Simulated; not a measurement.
**SnF4 (SMILES [F][Sn]([F])([F])[F]) at PBE0/def2-SVP (core potential)**

Aim: the vertical singlet–triplet gap of SnF4 at PBE0/def2-SVP (core potential), from 2 runs. 

The results are computed with an electronic-structure code.

48 further runs of the same task are left out: 21 that didn't finish, 27 set aside as unsound or not needed. Runs told in other sessions of the task aren't counted.

### Step 1. The system as given

The species is SnF4 (5 atoms), meant as a singlet with charge 0. SMILES: `[F][Sn]([F])([F])[F]`. The shape is that of a PBE0-D4/def2-TZVP optimisation.

Bond lengths: F1–Sn2 1.876 Å, Sn2–F3 1.876 Å, Sn2–F4 1.876 Å, Sn2–F5 1.876 Å. Angles: F1–Sn2–F3 109.5°, F1–Sn2–F4 109.5°, F1–Sn2–F5 109.5°, F3–Sn2–F4 109.5°, F3–Sn2–F5 109.5°, F4–Sn2–F5 109.5°.

### Step 2. The energy at PBE0/def2-SVP (core potential)

Contents of in.yaml:

```yaml
crystal:
  periodic: [false, false, false]
  atoms:
    - {symbol: F, position_ang: [0.130300, -0.871400, 1.656700]}
    - {symbol: Sn, position_ang: [0.009900, -0.014700, -0.008300]}
    - {symbol: F, position_ang: [-1.285400, 1.340000, 0.078100]}
    - {symbol: F, position_ang: [-0.477600, -1.263800, -1.320800]}
    - {symbol: F, position_ang: [1.672500, 0.736200, -0.447200]}
basis:
  gaussian:
    orbitals: def2-SVP
magnetization:
  spin_polarized: false
accuracy: high
output: {orbitals: {seedname: orbitals}}
hamiltonian:
  xc: pbe0
```

Launch:

```sh
$ dft run in.yaml --threads 1 --pin off --max-ram 3480MiB --events-out events.jsonl --progress --plain --runs-dir runs
```

Standard output:

```text
Warning: RAYON_NUM_THREADS=1 ignored (pool sized by the plan → 1); use --threads N
Functional definition: PBE0
  name "PBE0"
  parameter a = 0.25
  parameter kappa = 0.804
  parameter beta = 0.06672455060314922
  exchange = (1 - a)*pbe_x(kappa = kappa, mu = beta*pi^2/3) + a*exact_x
  correlation = pbe_c(beta = beta)
1743 factors; integrals over basis functions are off by at most 3.2e-9 eV
mean field evaluation 1: about -16675.8213 eV, gradient 6.2e1 eV
mean field evaluation 2: about -16665.8582 eV, gradient 1.0e2 eV
mean field evaluation 4: about -16682.0325 eV, gradient 5.8e-1 eV
mean field evaluation 8: about -16682.1307 eV, gradient 1.1e-2 eV
mean field evaluation 16: about -16682.1307 eV, gradient 8.7e-7 eV
mean field -16682.13069995 eV, -613.0569956689 hartree, gradient 3.6e-8 eV, S^2 0.000000; 0 other end points of the search recorded, 0 dependent functions left out
reference -16682.13070300 eV, -613.0569957808 hartree; 29, 29 occupied and 53, 53 virtual orbitals, 1743 factors
Total energy: -16682.13070300 eV, -613.0569957808 hartree
```

It took 7.5 s on 1 thread of Arm Neoverse V1, shared host; peak memory 0.27 GiB.

### Step 3. The triplet at the same level

Contents of molecule.yaml:

```yaml
crystal:
  periodic: [false, false, false]
  atoms:
    - {symbol: F, position_ang: [0.130300, -0.871400, 1.656700]}
    - {symbol: Sn, position_ang: [0.009900, -0.014700, -0.008300]}
    - {symbol: F, position_ang: [-1.285400, 1.340000, 0.078100]}
    - {symbol: F, position_ang: [-0.477600, -1.263800, -1.320800]}
    - {symbol: F, position_ang: [1.672500, 0.736200, -0.447200]}
basis:
  gaussian:
    orbitals: def2-SVP
magnetization:
  spin_polarized: true
  initial_magnetization: 2
hamiltonian:
  xc: pbe0
accuracy: high
output:
  orbitals: {seedname: orbitals}
```

Launch:

```sh
$ dft run molecule.yaml --threads 1 --pin off --max-ram 3480MiB --events-out events.jsonl --progress --plain --runs-dir runs
```

Standard output (excerpt; [...] marks lines left out):

```text
Warning: RAYON_NUM_THREADS=1 ignored (pool sized by the plan → 1); use --threads N
[... 2 set-up lines as earlier in the session ...]
[...]
1743 factors; integrals over basis functions are off by at most 3.2e-9 eV
[...]
mean field -16675.57176296 eV, -612.8159591802 hartree, gradient 6.2e-8 eV, S^2 2.008486; 6 other end points of the search recorded, 0 dependent functions left out
reference -16675.57176603 eV, -612.8159592931 hartree; 30, 28 occupied and 52, 54 virtual orbitals, 1743 factors
Total energy: -16675.57176603 eV, -612.8159592931 hartree
```

Run time: 92 s. Hardware: 1 thread of Arm Neoverse V1, shared host; peak memory 0.45 GiB.

### Step 4. Outcome

At PBE0/def2-SVP (core potential):

| quantity | value |
| --- | --- |
| singlet: total energy | -613.05700 Eh |
| singlet: HOMO energy | -12.10 eV |
| singlet: LUMO energy | -3.44 eV |
| singlet: HOMO–LUMO gap | 8.66 eV |
| triplet: total energy | -612.81596 Eh |
| triplet: HOMO energy (highest over α and β) | -5.59 eV |
| triplet: ⟨S²⟩ | 2.008 |
| vertical energy of the triplet above the singlet | 6.559 eV |

At this shape the triplet lies 6.56 eV (633 kJ/mol) above the singlet.
